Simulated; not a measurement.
**BeGeSb2: how the settings move a single-point run**

Question: which choices in the input matter for BeGeSb2? The cell is built on a prototype (ordering on zincblende) and needn't be the phase found in nature.

Computed with an electronic-structure code (reference: DFT, PBEsol, plane waves, PAW, unless a step's input says otherwise).

3 further runs of the same task are left out: 1 for a known fault of the program, 2 that didn't finish.

## (1) Starting point

The structure is trigonal, space group R3m (No. 160). The conventional cell has a = 4.159 Å, b = 4.159 Å, c = 20.378 Å, α = 90.00°, β = 90.00°, γ = 120.00°. Around Be (site symmetry 3m) lie 4 Sb at 2.45 to 2.50 Å. Ge (site symmetry 3m) has 4 Sb at 2.62 to 2.68 Å as nearest neighbours. Sb (site symmetry 3m) has 3 Be at 2.45 Å and 1 Ge at 2.62 Å as nearest neighbours. Sb (site symmetry 3m) has 1 Be at 2.50 Å and 3 Ge at 2.68 Å as nearest neighbours.

Coordinates:

```cif
data_structure
_symmetry_space_group_name_H-M 'P 1'
_symmetry_Int_Tables_number 1
_cell_length_a 7.2044
_cell_length_b 7.2044
_cell_length_c 7.2044
_cell_angle_alpha 33.551
_cell_angle_beta 33.551
_cell_angle_gamma 33.551
_cell_volume 101.74
loop_
_atom_site_label
_atom_site_type_symbol
_atom_site_fract_x
_atom_site_fract_y
_atom_site_fract_z
_atom_site_occupancy
Be1 Be 0.00741 0.00741 0.00741 1
Ge1 Ge 0.49334 0.49334 0.49334 1
Sb1 Sb 0.36460 0.36460 0.36460 1
Sb2 Sb 0.88464 0.88464 0.88464 1
```

## (2) Baseline

File input.yaml:

```yaml
crystal:
  lattice:
    - [2.0793524608, 1.2005147031, 6.7925499041]
    - [-2.0793524608, 1.2005147031, 6.7925499041]
    - [0.0, -2.4010294059, 6.7925499042]
  atoms:
    - { symbol: Be, position: [1.0074080888, 0.0074080888, 0.0074080888] }
    - { symbol: Ge, position: [0.4933437047, 0.4933437047, 0.4933437047] }
    - { symbol: Sb, position: [0.3646037123, 0.3646037123, 0.3646037123] }
    - { symbol: Sb, position: [0.8846444942, 0.8846444942, 0.8846444942] }
kpoints:
  mp_grid: { grid: [6, 6, 6] }
hamiltonian:
  xc: pbesol
scf:
  occupations: { method: fermi_dirac, width: 0.02 }
  n_extra_bands: 5
output:
  forces: true
  stress: true
  eigenvalues: true
```

The run is started by

```
$ dft run input.yaml --threads 4 --pin off --max-ram 3686MiB --backend cpu --events-out ev --progress --plain --runs-dir out
```

Excerpt of the output:

```text
[...]
Basis set: ecut = 420 eV, 1943 PW (Γ), FFT grids on a1−a3, a2−a3, a3, exchange–correlation on 60×60×100 points (8 copies of the dense FFT grid, shifted against one another)
[...]
k-points: 32 of 216 (time reversal used)
[...]
SCF iter   1: F=—  HF=-17159.596506 eV  |F-HF|=—  |Δ(HF+E_count)|=         —  Δρ=3.06e-3  dr2=2.93e-2  ethr=1.77e-3  ⟨swp⟩=7.3  Hψ=4230  notcnv=0
preconditioner: auto → LDOS  [insulator: Δε(μ)=0.125 eV  Ē_g=8.005 eV  σ=0.020 eV  W_gap=0.57  n_scr=28 (ndim 8)  ℏωp=14.7 eV  f_vac=0.028  D(μ)=0.81/eV (n_scr^D=2)  ε∞_Penn≈4.4  β→1.0]
SCF iter   2: F=—  HF=-17159.588034 eV  |F-HF|=—  |Δ(HF+E_count)|=   8.47e-3  Δρ=1.64e-3  dr2=8.98e-3  ethr=6.37e-5  ⟨swp⟩=4.0  Hψ=2175  notcnv=0  defer=21
[...]
SCF iter   6: F=—  HF=-17159.585548 eV  |F-HF|=—  |Δ(HF+E_count)|=   4.43e-7  Δρ=1.15e-5  dr2=1.83e-7  ethr=3.36e-9  ⟨swp⟩=2.0  Hψ=1451  notcnv=0  defer=21
SCF iter   7: F=-17159.585549 eV  HF=-17159.585549 eV  |F-HF|=4.53e-8  |Δ(HF+E_count)|=   1.07e-7  Δρ=4.91e-6  dr2=3.81e-8  ethr=2.17e-10  ⟨swp⟩=8.6  Hψ=3826  notcnv=0
[...]
SCF converged after 7 iterations
Free energy (F): -17159.585549 eV
[...]
E sigma→0 (E₀):  -17159.584876 eV
[...]
Fermi energy:    7.720627 eV
[...]
  P = ⅓ Tr σ = -0.9290 GPa (-9.290 kbar)
[...]
```

Wall time 2.4 s (4 threads of Arm Neoverse V1, shared host); peak memory 0.4 GiB.

## (3) Changing settings: n_extra_bands 24

Changes to input.yaml since step 2:

```diff
@@ -16,3 +16,3 @@
   occupations: { method: fermi_dirac, width: 0.02 }
-  n_extra_bands: 5
+  n_extra_bands: 24
 output:
```

The run is started by

```
$ dft run input.yaml --threads 4 --pin off --max-ram 3686MiB --backend cpu --events-out ev --progress --plain --runs-dir out
```

The program printed, cut to the lines that bear on the results:

```text
Warning: RAYON_NUM_THREADS=4 ignored (pool sized by the plan → 4); use --threads N
[...]
scf.n_extra_bands = 24 over 23 filled bands (N_el = 46.0): the run solves 47 bands
[...]
Pseudopotentials: kind: paw
Pseudopotential: Be, paw, valence charge 2, recommended cutoff 420 eV (normal), Be.paw
Pseudopotential: Ge, paw, valence charge 14, recommended cutoff 420 eV (normal), Ge.paw
Pseudopotential: Sb, paw, valence charge 15, recommended cutoff 420 eV (normal), Sb.paw
Functional definition: PBEsol
[...]
Crystal: 4 atoms, lattice volume = 101.737 Å³
Basis set: ecut = 420 eV, 1943 PW (Γ), FFT grids on a1−a3, a2−a3, a3, exchange–correlation on 60×60×100 points (8 copies of the dense FFT grid, shifted against one another)
Bands: 47, of which v1, the nominal top of the filled ones, is band 23 counted from 1 (22 counted from 0)
Symmetry: 6 space group operations
Space group: R3m (ITA 160), of the structure as read, at distance tolerance 4.7e-5 Å
k-points: 32 of 216 (time reversal used)
[...]
SCF iter   1: F=—  HF=-17159.595898 eV  |F-HF|=—  |Δ(HF+E_count)|=         —  Δρ=3.10e-3  dr2=2.84e-2  ethr=1.77e-3  ⟨swp⟩=7.2  Hψ=7828  notcnv=0  defer=407
[...]
SCF iter   7: F=-17159.585549 eV  HF=-17159.585549 eV  |F-HF|=5.55e-8  |Δ(HF+E_count)|=   1.28e-7  Δρ=5.40e-6  dr2=4.32e-8  ethr=2.17e-10  ⟨swp⟩=13.9  Hψ=9778  notcnv=0
[...]
SCF converged after 7 iterations
Free energy (F): -17159.585549 eV
[...]
E sigma→0 (E₀):  -17159.584876 eV
Entropy (-TS):   -0.001346 eV (-0.336 meV/atom)
Fermi energy:    7.720629 eV
[...]
--- Forces (eV/Å), atoms counted from 1 ---
  atom   1  Be    -0.00000000     0.00000000     0.01143733
  atom   2  Ge     0.00000000     0.00000000     0.01208785
  atom   3  Sb    -0.00000000    -0.00000000    -0.16180148
  atom   4  Sb    -0.00000000     0.00000000     0.13832784
[...]
--- Stress (GPa, compression-positive) ---
       -0.907428       0.000000       0.000000
        0.000000      -0.907428      -0.000000
        0.000000      -0.000000      -0.972054
  P = ⅓ Tr σ = -0.9290 GPa (-9.290 kbar)
--- Band table (eV; the first three rows and the last of 32) ---
[...]
```

Wall time 3.6 s (4 threads of Arm Neoverse V1, shared host); peak memory 0.47 GiB.

Energy and cycle count are those of the reference, so the change (band count) left the result and the number of cycles as they were. Cost: 3.6 s against 2.4 s.

## (4) Changed: xc lda

Changes to input.yaml since step 2:

```diff
@@ -13,3 +13,3 @@
 hamiltonian:
-  xc: pbesol
+  xc: lda
 scf:
```

The run is started by

```
$ dft run input.yaml --threads 4 --pin off --max-ram 3686MiB --backend cpu --events-out ev --progress --plain --runs-dir out
```

The program printed, cut to the lines that bear on the results:

```text
Warning: RAYON_NUM_THREADS=4 ignored (pool sized by the plan → 4); use --threads N
[...]
scf.n_extra_bands = 5 over 23 filled bands (N_el = 46.0): the run solves 28 bands
[...]
[... 4 set-up lines as earlier in the session ...]
Functional definition: SPW92
[...]
Crystal: 4 atoms, lattice volume = 101.737 Å³
Basis set: ecut = 420 eV, 1943 PW (Γ), FFT grids on a1−a3, a2−a3, a3
Bands: 28, of which v1, the nominal top of the filled ones, is band 23 counted from 1 (22 counted from 0)
[... 2 set-up lines as earlier in the session ...]
k-points: 32 of 216 (time reversal used)
[...]
SCF iter   1: F=—  HF=-16975.149145 eV  |F-HF|=—  |Δ(HF+E_count)|=         —  Δρ=5.83e-3  dr2=3.26e-2  ethr=1.77e-3  ⟨swp⟩=7.3  Hψ=4337  notcnv=0
[...]
SCF iter   7: F=-16975.137314 eV  HF=-16975.137314 eV  |F-HF|=6.87e-8  |Δ(HF+E_count)|=   2.19e-8  Δρ=5.42e-6  dr2=6.61e-8  ethr=2.17e-10  ⟨swp⟩=8.8  Hψ=4061  notcnv=0
[...]
SCF converged after 7 iterations
Free energy (F): -16975.137314 eV
[...]
E sigma→0 (E₀):  -16975.136582 eV
Entropy (-TS):   -0.001462 eV (-0.366 meV/atom)
Fermi energy:    7.531757 eV
[...]
--- Forces (eV/Å), atoms counted from 1 ---
  atom   1  Be    -0.00000000    -0.00000000    -0.00899275
  atom   2  Ge     0.00000000     0.00000000     0.04123880
  atom   3  Sb    -0.00000000    -0.00000000    -0.11384671
  atom   4  Sb    -0.00000000     0.00000000     0.08170225
[...]
--- Stress (GPa, compression-positive) ---
       -2.379265       0.000000       0.000000
        0.000000      -2.379265      -0.000000
        0.000000      -0.000000      -2.494095
  P = ⅓ Tr σ = -2.4175 GPa (-24.175 kbar)
--- Band table (eV; the first three rows and the last of 32) ---
[...]
```

It took 2.4 s on 4 threads of Arm Neoverse V1, shared host; peak memory 0.39 GiB.

Total energies don't compare across a change of functional; the pressure goes from -0.9 to -2.4 GPa and the largest force goes from 0.16 to 0.11 eV/Å. At this fixed cell a lower pressure means that this functional prefers a smaller volume than the reference.

## (5) Side by side

```tsv
run	ending	energy change	pressure (GPa)	gap (eV)	force (eV/Å)	cycles	time
reference	converged	0	-0.9	0.00	0.16	7	2.4 s
1: n_extra_bands 24	converged	0.0 meV/atom	-0.9	0.00	0.16	7	3.6 s
2: xc lda	converged	not comparable	-2.4	0.00	0.11	7	2.4 s
```

Residual by cycle in the longest SCF loop of each run; runs are numbered as in the table. The quantity is the density residual dr2, in eV.

```tsv
cycle	reference	run 1	run 2
1	0.0293	0.0284	0.0326
2	0.00898	0.00958	0.0102
3	6.4e-4	8.2e-4	6.9e-4
4	4.9e-5	5.6e-5	3.4e-5
5	1.5e-6	2.1e-6	1.4e-6
6	1.8e-7	2.5e-7	2.2e-7
7	3.8e-8	4.3e-8	6.6e-8
```

What this shows: «n_extra_bands 24» leaves the energy as it was. The pressure spans -2.4 to -0.9 GPa over the reference and the converged variants.
